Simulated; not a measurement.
# V2CoO4: the cost of one run

Method: DFT PBE, scalar-relativistic, plane waves, PAW.

## 1. The starting structure

It takes space group Fd-3m (No. 227, cubic). Conventional cell: a = 8.370 Å, b = 8.370 Å, c = 8.370 Å, α = 90.00°, β = 90.00°, γ = 90.00°. Around V (site symmetry -3m) lie 6 O at 2.02 Å. Co (site symmetry -43m) is surrounded by 4 O at 1.95 Å. O (site symmetry 3m) has 1 Co at 1.95 Å and 3 V at 2.02 Å as nearest neighbours.

Coordinates:

```cif
data_structure
_symmetry_space_group_name_H-M 'Fd-3m:1'
_symmetry_Int_Tables_number 227
_cell_length_a 8.3696
_cell_length_b 8.3696
_cell_length_c 8.3696
_cell_angle_alpha 90.000
_cell_angle_beta 90.000
_cell_angle_gamma 90.000
_cell_volume 586.29
loop_
_atom_site_label
_atom_site_type_symbol
_atom_site_symmetry_multiplicity
_atom_site_Wyckoff_symbol
_atom_site_fract_x
_atom_site_fract_y
_atom_site_fract_z
_atom_site_occupancy
V1 V 16 c 0.12500 0.12500 0.12500 1
Co1 Co 8 b 0.25000 0.75000 0.25000 1
O1 O 32 e 0.38435 0.88435 0.38435 1
```

Starting moments: V 1.51; Co -2.33 μB.

## 2. The electronic structure

input.yaml

```yaml
crystal:
  lattice:
    - [0.0, 4.1847924861, 4.1847924861]
    - [4.1847924861, 0.0, 4.1847924861]
    - [4.1847924861, 4.1847924861, 0.0]
  atoms:
    - { symbol: V, position: [0.625, 0.625, 0.625], spin: 1.51 }
    - { symbol: V, position: [0.125, 0.625, 0.625], spin: 1.51 }
    - { symbol: V, position: [0.625, 0.625, 0.125], spin: 1.51 }
    - { symbol: V, position: [0.625, 0.125, 0.625], spin: 1.51 }
    - { symbol: Co, position: [0.25, 0.25, 0.25], spin: -2.33 }
    - { symbol: Co, position: [0.0, 0.0, 0.0], spin: -2.33 }
    - { symbol: O, position: [0.3843536139, 0.3843536139, 0.3843536139] }
    - { symbol: O, position: [0.4030608416, 0.8656463861, 0.8656463861] }
    - { symbol: O, position: [0.3843536139, 0.3843536139, 0.8469391584] }
    - { symbol: O, position: [0.8656463861, 0.4030608416, 0.8656463861] }
    - { symbol: O, position: [0.8469391584, 0.3843536139, 0.3843536139] }
    - { symbol: O, position: [0.8656463861, 0.8656463861, 0.8656463861] }
    - { symbol: O, position: [0.3843536139, 0.8469391584, 0.3843536139] }
    - { symbol: O, position: [0.8656463861, 0.8656463861, 0.4030608416] }
basis:
  ecutwfc: 420
  ecutrho_ratio: 4
kpoints:
  mp_grid: { grid: [6, 6, 6] }
  band_path:
    path:
      - [[0.0, 0.0, 0.0], [0.5, 0.0, 0.5], [0.625, 0.25, 0.625]]
      - [[0.375, 0.375, 0.75], [0.0, 0.0, 0.0], [0.5, 0.5, 0.5], [0.5, 0.25, 0.75], [0.5, 0.0, 0.5]]
    npoints: 10
hamiltonian:
  xc: pbe
scf:
  occupations: { method: gaussian, width: 0.05 }
  lower_state_search: "off"
  n_extra_bands: 49
output:
  forces: true
  stress: true
  eigenvalues: true
  populations: true
  dos: { projected: true, de: 0.02, nscf_kmesh: { grid: [9, 9, 9] } }
  bader: false
magnetization:
  spin_polarized: true
checkpoint:
  read: start.run
  write: ck
  compress: false
  write_wavefunctions: false
  write_every: 100000
```

start.run is the folder with the converged state of an earlier run on this cell.

Command:

```
dft run input.yaml --threads 4 --pin off --max-ram 10240MiB --backend cpu --events-out ev --progress --plain --runs-dir out
```

Q: Estimate wall time and peak memory on 4 threads of Intel Xeon at 2.50GHz (Skylake/Cascade Lake), shared host.

About 72 s, with a peak of 1.5 GiB.
